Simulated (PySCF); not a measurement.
# C₄H₅BCl₂: core binding energies at several levels of theory, part 2 of 4

PySCF 2.14.0. Atoms count from 0. The steps go on from the part before.

### Step 4. Core-electron binding energies: PBE0, X2C

Job settings and geometry (Å):

```
{"job": {"kind": "xps", "xc": "PBE0"}, "charge": 0, "multiplicity": 1}
C     -2.055059     0.237508     0.168319
C     -0.990084    -0.832129     0.400968
C      0.371059    -0.358524     0.221417
C      1.508855     0.056806     0.067699
B      2.914722     0.559712    -0.118409
Cl     3.228394     2.265046    -0.372737
Cl     4.270749    -0.551631    -0.085562
H     -1.925152     1.080081     0.862686
H     -1.998068     0.633586    -0.855841
H     -3.059828    -0.182798     0.319654
H     -1.148688    -1.690869    -0.274563
H     -1.073523    -1.243484     1.422471
```

Level: delta-SCF UKS PBE0, pcX-2 on the ionised atom, pcseg-1 elsewhere, spin-free X2C.

The program printed:

```text
ground state, core basis on atom 0 (C), 162 functions
  cycle   1  E = -1102.67689424  |g| = 4.00e-01
  cycle   2  E = -1102.67030181  |g| = 4.43e-01
  cycle   3  E = -1102.72112014  |g| = 6.23e-02
  cycle   4  E = -1102.72153448  |g| = 4.85e-02
  cycle   5  E = -1102.72210862  |g| = 1.26e-02
  cycle   6  E = -1102.72215207  |g| = 2.04e-03
  cycle   7  E = -1102.72215444  |g| = 4.54e-04
  E(ground) = -1102.72271649 Eh
hole in C 1s of atom 0
  cycle   1  E = -1091.48715393  |g| = 1.51e+00
  cycle   2  E = -1091.11979567  |g| = 1.59e+00
  cycle   3  E = -1091.98948342  |g| = 3.27e-01
  cycle   4  E = -1091.98382166  |g| = 3.27e-01
  cycle   5  E = -1092.03876033  |g| = 3.96e-02
  cycle   6  E = -1092.03950369  |g| = 1.26e-02
  cycle   7  E = -1092.03959993  |g| = 2.42e-03
  cycle   8  E = -1092.03960565  |g| = 1.31e-03
  cycle   9  E = -1092.03960749  |g| = 6.83e-04
  cycle  10  E = -1092.03960829  |g| = 2.18e-04
  E(ion) = -1092.04010371 Eh   <S^2> = 0.7632   hole on atom = 1.000   binding energy = 290.689 eV
ground state, core basis on atom 1 (C), 162 functions
  cycle   1  E = -1102.72340421  |g| = 5.85e-02
  cycle   2  E = -1102.72334855  |g| = 2.08e-02
  cycle   3  E = -1102.72317435  |g| = 3.30e-02
  cycle   4  E = -1102.72344729  |g| = 5.93e-03
  cycle   5  E = -1102.72345366  |g| = 2.42e-04
  E(ground) = -1102.72403642 Eh
hole in C 1s of atom 1
  cycle   1  E = -1091.45548880  |g| = 1.52e+00
  cycle   2  E = -1090.94104115  |g| = 1.69e+00
  cycle   3  E = -1091.87900274  |g| = 5.19e-01
  cycle   4  E = -1091.92542400  |g| = 4.13e-01
  cycle   5  E = -1092.01139767  |g| = 3.84e-02
  cycle   6  E = -1092.01204912  |g| = 1.26e-02
  cycle   7  E = -1092.01214054  |g| = 2.57e-03
  cycle   8  E = -1092.01214785  |g| = 1.51e-03
  cycle   9  E = -1092.01215025  |g| = 7.64e-04
  cycle  10  E = -1092.01215098  |g| = 2.97e-04
  E(ion) = -1092.01266397 Eh   <S^2> = 0.7626   hole on atom = 1.000   binding energy = 291.471 eV
ground state, core basis on atom 2 (C), 162 functions
  cycle   1  E = -1102.72707094  |g| = 6.11e-02
  cycle   2  E = -1102.72694861  |g| = 3.01e-02
  cycle   3  E = -1102.72682198  |g| = 3.74e-02
  cycle   4  E = -1102.72715443  |g| = 8.99e-03
  cycle   5  E = -1102.72717601  |g| = 2.62e-04
  cycle   6  E = -1102.72717688  |g| = 7.42e-05
  E(ground) = -1102.72771235 Eh
hole in C 1s of atom 2
  cycle   1  E = -1091.46940317  |g| = 1.52e+00
  cycle   2  E = -1090.25782657  |g| = 2.06e+00
  cycle   3  E = -1091.91775557  |g| = 4.99e-01
  cycle   4  E = -1092.00381457  |g| = 3.02e-01
  cycle   5  E = -1092.04110815  |g| = 1.10e-01
  cycle   6  E = -1092.04807689  |g| = 2.87e-02
  cycle   7  E = -1092.04857688  |g| = 9.44e-03
  cycle   8  E = -1092.04875334  |g| = 5.43e-03
  cycle   9  E = -1092.04887557  |g| = 3.29e-03
  cycle  10  E = -1092.04892273  |g| = 1.28e-03
  cycle  11  E = -1092.04892514  |g| = 3.59e-04
  E(ion) = -1092.04944260 Eh   <S^2> = 0.8147   hole on atom = 1.000   binding energy = 290.571 eV
ground state, core basis on atom 3 (C), 162 functions
  cycle   1  E = -1102.72649227  |g| = 6.22e-02
  cycle   2  E = -1102.72583610  |g| = 5.64e-02
  cycle   3  E = -1102.72608828  |g| = 4.64e-02
  cycle   4  E = -1102.72663915  |g| = 1.73e-03
  cycle   5  E = -1102.72664041  |g| = 2.17e-04
  E(ground) = -1102.72714663 Eh
hole in C 1s of atom 3
  cycle   1  E = -1091.50301121  |g| = 1.52e+00
  cycle   2  E = -1090.63821361  |g| = 1.89e+00
  cycle   3  E = -1091.96409876  |g| = 5.56e-01
  cycle   4  E = -1092.05537314  |g| = 2.10e-01
  cycle   5  E = -1092.07357951  |g| = 9.26e-02
  cycle   6  E = -1092.07725638  |g| = 2.24e-02
  cycle   7  E = -1092.07751761  |g| = 1.04e-02
  cycle   8  E = -1092.07762651  |g| = 4.93e-03
  cycle   9  E = -1092.07765340  |g| = 3.00e-03
  cycle  10  E = -1092.07768088  |g| = 1.63e-03
  cycle  11  E = -1092.07768551  |g| = 4.02e-04
  E(ion) = -1092.07818263 Eh   <S^2> = 0.7901   hole on atom = 1.000   binding energy = 289.773 eV
ground state, core basis on atom 4 (B), 162 functions
  cycle   1  E = -1102.72102099  |g| = 5.27e-02
  cycle   2  E = -1102.72087477  |g| = 3.72e-02
  cycle   3  E = -1102.72114731  |g| = 2.04e-02
  cycle   4  E = -1102.72122744  |g| = 1.22e-02
  cycle   5  E = -1102.72126445  |g| = 5.89e-04
  cycle   6  E = -1102.72126277  |g| = 7.04e-05
  E(ground) = -1102.72136479 Eh
hole in B 1s of atom 4
  cycle   1  E = -1095.01557889  |g| = 1.18e+00
  cycle   2  E = -1092.87427644  |g| = 2.17e+00
  cycle   3  E = -1095.26713933  |g| = 5.38e-01
  cycle   4  E = -1095.35516980  |g| = 4.21e-01
  cycle   5  E = -1095.44639174  |g| = 9.63e-02
  cycle   6  E = -1095.45061857  |g| = 3.66e-02
  cycle   7  E = -1095.45138004  |g| = 1.06e-02
  cycle   8  E = -1095.45147016  |g| = 6.34e-03
  cycle   9  E = -1095.45152074  |g| = 2.71e-03
  cycle  10  E = -1095.45154995  |g| = 1.73e-03
  cycle  11  E = -1095.45156596  |g| = 5.89e-04
  cycle  12  E = -1095.45156744  |g| = 2.96e-04
  E(ion) = -1095.45162407 Eh   <S^2> = 0.8003   hole on atom = 1.000   binding energy = 197.820 eV
ground state, core basis on atom 5 (Cl), 173 functions
  cycle   1  E = -1102.90849830  |g| = 3.24e-01
  cycle   2  E = -1102.90862769  |g| = 3.07e-02
  cycle   3  E = -1102.90863140  |g| = 1.91e-02
  cycle   4  E = -1102.90866889  |g| = 9.42e-03
  cycle   5  E = -1102.90868743  |g| = 2.48e-03
  cycle   6  E = -1102.90869072  |g| = 3.09e-04
  E(ground) = -1102.90895492 Eh
hole in Cl 1s of atom 5
  cycle   1  E = -997.81114406  |g| = 5.51e+00
  cycle   2  E = -998.36201912  |g| = 2.04e+00
  cycle   3  E = -998.74849465  |g| = 7.87e-01
  cycle   4  E = -998.89355398  |g| = 5.41e-01
  cycle   5  E = -999.05115842  |g| = 1.48e-01
  cycle   6  E = -999.06193872  |g| = 2.93e-02
  cycle   7  E = -999.06239619  |g| = 1.06e-02
  cycle   8  E = -999.06245512  |g| = 2.37e-03
  cycle   9  E = -999.06245779  |g| = 2.52e-04
  E(ion) = -999.06288468 Eh   <S^2> = 0.7512   hole on atom = 1.000   binding energy = 2825.796 eV
hole in Cl 2p of atom 5
  cycle   1  E = -1094.86201412  |g| = 1.66e+00
  cycle   2  E = -1094.92259231  |g| = 1.16e+00
  cycle   3  E = -1095.23049895  |g| = 4.06e-01
  cycle   4  E = -1095.29982610  |g| = 2.25e-01
  cycle   5  E = -1095.32441447  |g| = 6.61e-02
  cycle   6  E = -1095.32671536  |g| = 1.35e-02
  cycle   7  E = -1095.32679879  |g| = 2.96e-03
  cycle   8  E = -1095.32680392  |g| = 6.75e-04
  cycle   9  E = -1095.32680393  |g| = 3.27e-04
  E(ion) = -1095.32716645 Eh   <S^2> = 0.7522   hole on atom = 1.001   binding energy = 206.311 eV
  2p3/2 = 205.673 eV   2p1/2 = 207.319 eV
```

It took 67 s on 1 thread of Arm Neoverse V2, shared host; peak memory 0.84 GiB.

Binding energies by hole, beside the orbital energy of the ground state; the difference holds orbital relaxation and, for a density functional, its self-interaction error:

```
       hole  stands for              environment  ΔSCF (eV; 2p as the shell's mean)  −ε (eV)   ⟨S²⟩
  C1s on C0          C0            methyl carbon                             290.69    278.7  0.763
  C1s on C1          C1      propargylic sp3 CH2                             291.47    279.6  0.763
  C1s on C2          C2            alkyne carbon                             290.57    279.4  0.815
  C1s on C3          C3            alkyne carbon                             289.77    278.4  0.790
  B1s on B4          B4  boron bonded to C, 2 Cl                             197.82    187.6  0.800
Cl1s on Cl5    Cl5, Cl6     chlorine bonded to B                            2825.80   2777.4  0.751
Cl2p on Cl5    Cl5, Cl6     chlorine bonded to B                             206.22    197.8  0.752
```

Each hole run stands for the others of its class of like atoms.

With the spin-orbit splitting: Cl5 2p3/2 205.67, 2p1/2 207.32 eV. The table gives each 2p level as the mean over the whole 2p shell (two parts 2p3/2, one part 2p1/2), which differs a little from the single hole in the log.

### Step 5. Core holes by ΔSCF: PBE, X2C

Same as in step 4 but for these lines:

```diff
@@ -1,2 +1,2 @@
-{"job": {"kind": "xps", "xc": "PBE0"}, "charge": 0, "multiplicity": 1}
+{"job": {"kind": "xps", "xc": "PBE"}, "charge": 0, "multiplicity": 1}
 C     -2.055059     0.237508     0.168319
```

Level: delta-SCF UKS PBE, pcX-2 on the ionised atom, pcseg-1 elsewhere, spin-free X2C.

The program printed:

```text
ground state, core basis on atom 0 (C), 162 functions
  cycle   1  E = -1102.56443336  |g| = 5.05e-01
  cycle   2  E = -1102.49414420  |g| = 7.14e-01
  cycle   3  E = -1102.63099851  |g| = 1.42e-01
  cycle   4  E = -1102.63382950  |g| = 9.29e-02
  cycle   5  E = -1102.63613094  |g| = 1.80e-02
  cycle   6  E = -1102.63622336  |g| = 4.50e-03
  cycle   7  E = -1102.63622712  |g| = 1.28e-03
  cycle   8  E = -1102.63622872  |g| = 2.22e-04
  E(ground) = -1102.63690985 Eh
hole in C 1s of atom 0
  cycle   1  E = -1091.41372540  |g| = 1.52e+00
  cycle   2  E = -1084.61327742  |g| = 3.27e+00
  cycle   3  E = -1091.36404634  |g| = 8.52e-01
  cycle   4  E = -1091.33833801  |g| = 1.06e+00
  cycle   5  E = -1091.93148496  |g| = 2.52e-01
  cycle   6  E = -1091.95563241  |g| = 1.46e-01
  cycle   7  E = -1091.96737286  |g| = 3.95e-02
  cycle   8  E = -1091.96831814  |g| = 1.34e-02
  cycle   9  E = -1091.96841167  |g| = 3.41e-03
  cycle  10  E = -1091.96842027  |g| = 9.78e-04
  cycle  11  E = -1091.96842037  |g| = 4.44e-04
  E(ion) = -1091.96901178 Eh   <S^2> = 0.7607   hole on atom = 1.000   binding energy = 290.288 eV
ground state, core basis on atom 1 (C), 162 functions
  cycle   1  E = -1102.63695020  |g| = 7.28e-02
  cycle   2  E = -1102.63664396  |g| = 3.76e-02
  cycle   3  E = -1102.63520134  |g| = 8.22e-02
  cycle   4  E = -1102.63696793  |g| = 1.40e-02
  cycle   5  E = -1102.63701733  |g| = 9.09e-04
  cycle   6  E = -1102.63702032  |g| = 3.30e-04
  E(ground) = -1102.63772729 Eh
hole in C 1s of atom 1
  cycle   1  E = -1091.38245161  |g| = 1.53e+00
  cycle   2  E = -1082.59988388  |g| = 3.93e+00
  cycle   3  E = -1091.11868344  |g| = 1.03e+00
  cycle   4  E = -1091.33983263  |g| = 1.07e+00
  cycle   5  E = -1091.87313105  |g| = 3.09e-01
  cycle   6  E = -1091.91193478  |g| = 2.25e-01
  cycle   7  E = -1091.94036348  |g| = 4.66e-02
  cycle   8  E = -1091.94149049  |g| = 1.66e-02
  cycle   9  E = -1091.94163272  |g| = 6.24e-03
  cycle  10  E = -1091.94165089  |g| = 1.68e-03
  cycle  11  E = -1091.94165260  |g| = 6.00e-04
  cycle  12  E = -1091.94165205  |g| = 2.13e-04
  E(ion) = -1091.94227080 Eh   <S^2> = 0.7603   hole on atom = 1.000   binding energy = 291.038 eV
ground state, core basis on atom 2 (C), 162 functions
  cycle   1  E = -1102.64062550  |g| = 7.58e-02
  cycle   2  E = -1102.63973296  |g| = 6.24e-02
  cycle   3  E = -1102.63842379  |g| = 9.40e-02
  cycle   4  E = -1102.64066959  |g| = 1.93e-02
  cycle   5  E = -1102.64077008  |g| = 1.05e-03
  cycle   6  E = -1102.64077106  |g| = 3.81e-04
  E(ground) = -1102.64139547 Eh
hole in C 1s of atom 2
  cycle   1  E = -1091.40145968  |g| = 1.53e+00
  cycle   2  E = -1086.28176770  |g| = 3.01e+00
  cycle   3  E = -1091.49396410  |g| = 8.32e-01
  cycle   4  E = -1091.63747541  |g| = 8.49e-01
  cycle   5  E = -1091.89562007  |g| = 4.03e-01
  cycle   6  E = -1091.98026270  |g| = 7.00e-02
  cycle   7  E = -1091.98224396  |g| = 3.17e-02
  cycle   8  E = -1091.98278778  |g| = 1.38e-02
  cycle   9  E = -1091.98289664  |g| = 3.36e-03
  cycle  10  E = -1091.98290423  |g| = 1.34e-03
  cycle  11  E = -1091.98290610  |g| = 7.92e-04
  cycle  12  E = -1091.98290858  |g| = 5.52e-04
  cycle  13  E = -1091.98290754  |g| = 1.64e-04
  E(ion) = -1091.98351070 Eh   <S^2> = 0.7851   hole on atom = 1.000   binding energy = 290.016 eV
ground state, core basis on atom 3 (C), 162 functions
  cycle   1  E = -1102.64019586  |g| = 7.71e-02
  cycle   2  E = -1102.63780086  |g| = 1.00e-01
  cycle   3  E = -1102.63842612  |g| = 8.61e-02
  cycle   4  E = -1102.64039131  |g| = 7.77e-03
  cycle   5  E = -1102.64040864  |g| = 7.18e-04
  cycle   6  E = -1102.64040870  |g| = 2.44e-04
  E(ground) = -1102.64099593 Eh
hole in C 1s of atom 3
  cycle   1  E = -1091.43170038  |g| = 1.53e+00
  cycle   2  E = -1089.34082639  |g| = 2.48e+00
  cycle   3  E = -1091.78449784  |g| = 6.30e-01
  cycle   4  E = -1091.88714550  |g| = 4.73e-01
  cycle   5  E = -1091.99614126  |g| = 1.49e-01
  cycle   6  E = -1092.00612658  |g| = 7.44e-02
  cycle   7  E = -1092.00848305  |g| = 1.52e-02
  cycle   8  E = -1092.00859355  |g| = 7.75e-03
  cycle   9  E = -1092.00863410  |g| = 1.64e-03
  cycle  10  E = -1092.00863519  |g| = 7.73e-04
  cycle  11  E = -1092.00863680  |g| = 4.99e-04
  E(ion) = -1092.00920761 Eh   <S^2> = 0.7754   hole on atom = 1.000   binding energy = 289.306 eV
ground state, core basis on atom 4 (B), 162 functions
  cycle   1  E = -1102.63421631  |g| = 6.36e-02
  cycle   2  E = -1102.63348765  |g| = 5.96e-02
  cycle   3  E = -1102.63405038  |g| = 4.10e-02
  cycle   4  E = -1102.63424431  |g| = 3.25e-02
  cycle   5  E = -1102.63452223  |g| = 2.07e-03
  cycle   6  E = -1102.63452203  |g| = 3.23e-04
  E(ground) = -1102.63456460 Eh
hole in B 1s of atom 4
  cycle   1  E = -1094.95059152  |g| = 1.19e+00
  cycle   2  E = -1091.38144851  |g| = 2.66e+00
  cycle   3  E = -1095.06490831  |g| = 7.15e-01
  cycle   4  E = -1095.10756591  |g| = 6.74e-01
  cycle   5  E = -1095.36733267  |g| = 2.07e-01
  cycle   6  E = -1095.38285875  |g| = 1.18e-01
  cycle   7  E = -1095.39093974  |g| = 5.11e-02
  cycle   8  E = -1095.39274123  |g| = 1.38e-02
  cycle   9  E = -1095.39283219  |g| = 3.83e-03
  cycle  10  E = -1095.39284565  |g| = 1.08e-03
  cycle  11  E = -1095.39284463  |g| = 6.76e-04
  cycle  12  E = -1095.39284603  |g| = 4.25e-04
  E(ion) = -1095.39283930 Eh   <S^2> = 0.7844   hole on atom = 1.000   binding energy = 197.057 eV
ground state, core basis on atom 5 (Cl), 173 functions
  cycle   1  E = -1102.82395893  |g| = 4.13e-01
  cycle   2  E = -1102.82402961  |g| = 4.98e-02
  cycle   3  E = -1102.82321231  |g| = 6.56e-02
  cycle   4  E = -1102.82365340  |g| = 4.78e-02
  cycle   5  E = -1102.82424817  |g| = 6.86e-03
  cycle   6  E = -1102.82426346  |g| = 1.29e-03
  cycle   7  E = -1102.82426303  |g| = 1.24e-04
  E(ground) = -1102.82456244 Eh
hole in Cl 1s of atom 5
  cycle   1  E = -997.77282284  |g| = 5.56e+00
  cycle   2  E = -996.42562661  |g| = 2.87e+00
  cycle   3  E = -981.42122258  |g| = 3.67e+00
  cycle   4  E = -998.87523113  |g| = 4.92e-01
  cycle   5  E = -998.60727573  |g| = 8.48e-01
  cycle   6  E = -999.00634844  |g| = 2.00e-01
  cycle   7  E = -999.01903071  |g| = 1.67e-01
  cycle   8  E = -999.03352968  |g| = 5.50e-02
  cycle   9  E = -999.03524265  |g| = 1.80e-02
  cycle  10  E = -999.03541223  |g| = 4.43e-03
  cycle  11  E = -999.03542183  |g| = 9.82e-04
  cycle  12  E = -999.03542116  |g| = 3.61e-04
  E(ion) = -999.03593380 Eh   <S^2> = 0.7509   hole on atom = 1.000   binding energy = 2824.232 eV
hole in Cl 2p of atom 5
  cycle   1  E = -1094.79142923  |g| = 1.67e+00
  cycle   2  E = -1093.25817203  |g| = 2.04e+00
  cycle   3  E = -1094.70999797  |g| = 9.30e-01
  cycle   4  E = -1095.08691409  |g| = 5.75e-01
  cycle   5  E = -1095.21857240  |g| = 2.81e-01
  cycle   6  E = -1095.25886264  |g| = 6.43e-02
  cycle   7  E = -1095.26110487  |g| = 1.71e-02
  cycle   8  E = -1095.26123888  |g| = 5.43e-03
  cycle   9  E = -1095.26125159  |g| = 2.43e-03
  cycle  10  E = -1095.26125732  |g| = 7.27e-04
  cycle  11  E = -1095.26125622  |g| = 1.88e-04
  E(ion) = -1095.26168558 Eh   <S^2> = 0.7513   hole on atom = 1.001   binding energy = 205.796 eV
  2p3/2 = 205.135 eV   2p1/2 = 206.796 eV
```

Wall time 29 s (1 thread of Arm Neoverse V2, shared host); peak memory 0.71 GiB.

The holes in one table. −ε is the ground-state orbital energy:

```
       hole  stands for              environment  ΔSCF (eV; 2p as the shell's mean)  −ε (eV)   ⟨S²⟩
  C1s on C0          C0            methyl carbon                             290.29    269.5  0.761
  C1s on C1          C1      propargylic sp3 CH2                             291.04    270.4  0.760
  C1s on C2          C2            alkyne carbon                             290.02    269.9  0.785
  C1s on C3          C3            alkyne carbon                             289.31    269.1  0.775
  B1s on B4          B4  boron bonded to C, 2 Cl                             197.06    179.7  0.784
Cl1s on Cl5    Cl5, Cl6     chlorine bonded to B                            2824.23   2748.7  0.751
Cl2p on Cl5    Cl5, Cl6     chlorine bonded to B                             205.69    190.4  0.751
```

Each hole run stands for the others of its class of like atoms.

With the spin-orbit splitting: Cl5 2p3/2 205.14, 2p1/2 206.80 eV. The table gives each 2p level as the mean over the whole 2p shell (two parts 2p3/2, one part 2p1/2), which differs a little from the single hole in the log.

[end of part 2 of 4]
